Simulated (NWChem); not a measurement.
```json
[
 {"": "A", "SMILES": "C=C=CCl", "formula": "C3H3Cl", "geometry optimised at": "PBE0/def2-SVP"},
 {"": "B", "SMILES": "[SiH3]N1C=CC1", "formula": "C3H7NSi", "geometry optimised at": "PBE0/def2-SVP"},
 {"": "C", "SMILES": "FC(F)Br", "formula": "CHBrF2", "geometry optimised at": "PBE0/def2-SVP"},
 {"": "D", "SMILES": "FC=C(F)F", "formula": "C2HF3", "geometry optimised at": "PBE0/def2-SVP"}
]
```

Question: Rank by vertical ionisation energy (ΔSCF), lowest first, as NWChem gives it at PBE/6-31G*. Flexible species stand in one conformer each, which need not be the lowest.

Answer: B (7.65 eV), A (9.25 eV), D (9.53 eV), C (11.12 eV)
